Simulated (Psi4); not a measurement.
# AlGeH4F (SMILES [F][AlH][GeH3]) at B3LYP/cc-pVDZ-DK (sfX2C, sweep point 1)

What is the energy change on altering one bond length of AlGeH4F at B3LYP/cc-pVDZ-DK (sfX2C, sweep point 1)? 

Program for the calculation: Psi4 1.11.

## Step 1: Starting point

The species is AlGeH4F (7 atoms), meant as a singlet with charge 0. SMILES: `[F][AlH][GeH3]`. Geometry: relaxed at PBE0-D4/def2-TZVP.

Bond lengths: F1–Al2 1.652 Å, Al2–Ge3 2.469 Å, Al2–H4 1.581 Å, Ge3–H5 1.542 Å, Ge3–H6 1.538 Å, Ge3–H7 1.540 Å. Angles: F1–Al2–Ge3 116.9°, F1–Al2–H4 116.2°, Ge3–Al2–H4 126.9°, Al2–Ge3–H5 110.5°, Al2–Ge3–H6 112.6°, Al2–Ge3–H7 111.5°, H5–Ge3–H6 107.3°, H5–Ge3–H7 106.7°, H6–Ge3–H7 107.9°.

## Step 2: A single-point energy at B3LYP/cc-pVDZ-DK (sfX2C, sweep point 1)

The input, alfgeh4.in:

```
memory 1600 mb

molecule m {
  F     -2.002000    -1.487800     0.716500
  Al    -0.491500    -1.327100     0.066600
  Ge     0.428200     0.960300    -0.065100
  H      0.204000    -2.659900    -0.422600
  H      0.095700     1.599200    -1.428000
  H     -0.136400     1.887000     1.024800
  H      1.963300     0.960200     0.062300
  symmetry c1
}

set basis cc-pVDZ-DK
set reference rks
set puream true
set scf_type pk
set dft_radial_points 99
set dft_spherical_points 590
set relativistic x2c

e = energy("b3lyp")
print_variables()
```

Started as:

```bash
psi4 -n 1 alfgeh4.in alfgeh4.out
```

alfgeh4.out, shortened:

```text
[...]
  Running in c1 symmetry.
[...]
  Nuclear repulsion =  223.950285871172156
[...]
  Multiplicity = 1
[...]
  Nalpha       = 29
  Nbeta        = 29
[...]
    Number of basis functions: 79
[...]
    WARNING: The X2C and Dirac Hamiltonians have substatially different eigenvalues!
             This is probably caused by the recontraction of the basis set.
[...]
   @RKS iter   1: -2443.06595009445209   -2.78651e+00   1.67661e-02 ADIIS/DIIS
[...]
   @RKS iter   8: -2444.05135593827072   -8.97185e-08   4.65376e-07 DIIS
[...]
    Orbital Energies [Eh]
    ---------------------
    Doubly Occupied:
       1A   -404.130697     2A    -56.200881     3A    -51.021831
       4A    -44.577626     5A    -44.577550     6A    -44.577485
       7A    -24.686890     8A     -6.417687     9A     -4.430953
      10A     -4.430791    11A     -4.430495    12A     -4.192174
      13A     -2.730886    14A     -2.726466    15A     -2.723249
      16A     -1.175387    17A     -1.175305    18A     -1.173403
      19A     -1.172461    20A     -1.172385    21A     -1.149669
      22A     -0.567470    23A     -0.462956    24A     -0.406658
      25A     -0.405330    26A     -0.368269    27A     -0.344528
      28A     -0.342733    29A     -0.278643
[...]
  @RKS Final Energy: -2444.05135593827072
   => Energetics <=
    Nuclear Repulsion Energy =            223.9502858711721558
    One-Electron Energy =               -3848.7669490078642411
    Two-Electron Energy =                1270.1551100619512908
    DFT Exchange-Correlation Energy =     -89.3898028635296242
    Empirical Dispersion Energy =           0.0000000000000000
    VV10 Nonlocal Energy =                  0.0000000000000000
    Total Energy =                      -2444.0513559382702624
[...]
 Multipole Moments:
 ------------------------------------------------------------------------------------
     Multipole            Electronic (a.u.)      Nuclear  (a.u.)        Total (a.u.)
 ------------------------------------------------------------------------------------
 L = 1.  Multiply by 2.5417464519 to convert [e a0] to [Debye]
 Dipole X            :          1.1885461           -0.7343108            0.4542353
 Dipole Y            :          4.1606077           -4.1659168           -0.0053091
 Dipole Z            :          0.0596110           -0.2488381           -0.1892271
 Magnitude           :                                                    0.4921024
[...]
```

Wall time 19 s (1 thread of Intel Xeon Platinum 8488C (Sapphire Rapids), shared host); peak memory 1.3 GiB.

## Step 3: The distorted shape at the same level

The input, input.in:

```
memory 1.6 GB

molecule {
  F     -1.835742    -1.807266     1.397984
  Al    -0.325242    -1.646566     0.748084
  Ge     0.594458     0.640834     0.616384
  H      0.370258    -2.979366     0.258884
  H      0.095700     1.599200    -1.428000
  H      0.029858     1.567534     1.706284
  H      2.129558     0.640734     0.743784
  symmetry c1
}

set basis cc-pVDZ-DK
set puream true
set scf_type pk
set dft_radial_points 99
set dft_spherical_points 590
set relativistic x2c

E = energy('b3lyp')
print_variables()
```

Started as:

```bash
psi4 input.in input.out -n 1
```

input.out, shortened:

```text
[...]
  Running in c1 symmetry.
[...]
  Nuclear repulsion =  219.755795639883843
[...]
  Multiplicity = 1
[...]
  Nalpha       = 29
  Nbeta        = 29
[...]
    Number of basis functions: 79
[...]
    WARNING: The X2C and Dirac Hamiltonians have substatially different eigenvalues!
             This is probably caused by the recontraction of the basis set.
[...]
   @RKS iter   1: -2442.78434746118455   -2.72394e+00   1.71493e-02 ADIIS/DIIS
[...]
   @RKS iter   9: -2443.98511154752896   -7.40233e-08   4.91475e-07 DIIS
[...]
    Orbital Energies [Eh]
    ---------------------
    Doubly Occupied:
       1A   -404.154866     2A    -56.211410     3A    -51.044216
       4A    -44.601068     5A    -44.599653     6A    -44.599607
       7A    -24.693706     8A     -6.439139     9A     -4.454359
      10A     -4.451084    11A     -4.450658    12A     -4.202335
      13A     -2.740940    14A     -2.736642    15A     -2.733558
      16A     -1.196122    17A     -1.195718    18A     -1.194674
      19A     -1.193187    20A     -1.192108    21A     -1.156250
      22A     -0.562103    23A     -0.469016    24A     -0.413125
      25A     -0.411512    26A     -0.375755    27A     -0.354350
      28A     -0.301868    29A     -0.271382
[...]
  @RKS Final Energy: -2443.98511154752896
   => Energetics <=
    Nuclear Repulsion Energy =            219.7557956398838428
    One-Electron Energy =               -3839.6041861132380291
    Two-Electron Energy =                1265.1675956124458935
    DFT Exchange-Correlation Energy =     -89.3043166866206235
    Empirical Dispersion Energy =           0.0000000000000000
    VV10 Nonlocal Energy =                  0.0000000000000000
    Total Energy =                      -2443.9851115475289589
[...]
 Multipole Moments:
 ------------------------------------------------------------------------------------
     Multipole            Electronic (a.u.)      Nuclear  (a.u.)        Total (a.u.)
 ------------------------------------------------------------------------------------
 L = 1.  Multiply by 2.5417464519 to convert [e a0] to [Debye]
 Dipole X            :          1.4402492           -0.9003060            0.5399432
 Dipole Y            :          3.5754365           -3.8469557           -0.2715192
 Dipole Z            :          1.1655846           -0.9292451            0.2363395
 Magnitude           :                                                    0.6489358
[...]
```

It took 20 s on 1 thread of Intel Xeon Platinum 8488C (Sapphire Rapids), shared host; peak memory 1.3 GiB.

## Step 4: Outcome

At B3LYP/cc-pVDZ-DK (sfX2C, sweep point 1):

| quantity | value |
| --- | --- |
| first shape: total energy | -2444.05136 Eh |
| first shape: dipole moment | 1.25 D |
| first shape: HOMO energy | -7.58 eV |
| first shape: LUMO energy | -1.85 eV |
| first shape: HOMO–LUMO gap | 5.73 eV |
| distorted shape: total energy | -2443.98511 Eh |
| distorted shape: dipole moment | 1.65 D |
| distorted shape: HOMO energy | -7.38 eV |
| distorted shape: LUMO energy | -2.76 eV |
| distorted shape: HOMO–LUMO gap | 4.63 eV |
| energy change with the Ge3–H5 bond stretched from 1.542 to 2.312 Å | 1.803 eV |

In words: With the Ge3–H5 bond stretched from 1.542 to 2.312 Å the energy rises by 1.80 eV (174 kJ/mol). The first shape isn't relaxed at this level, so the change isn't measured from a minimum.
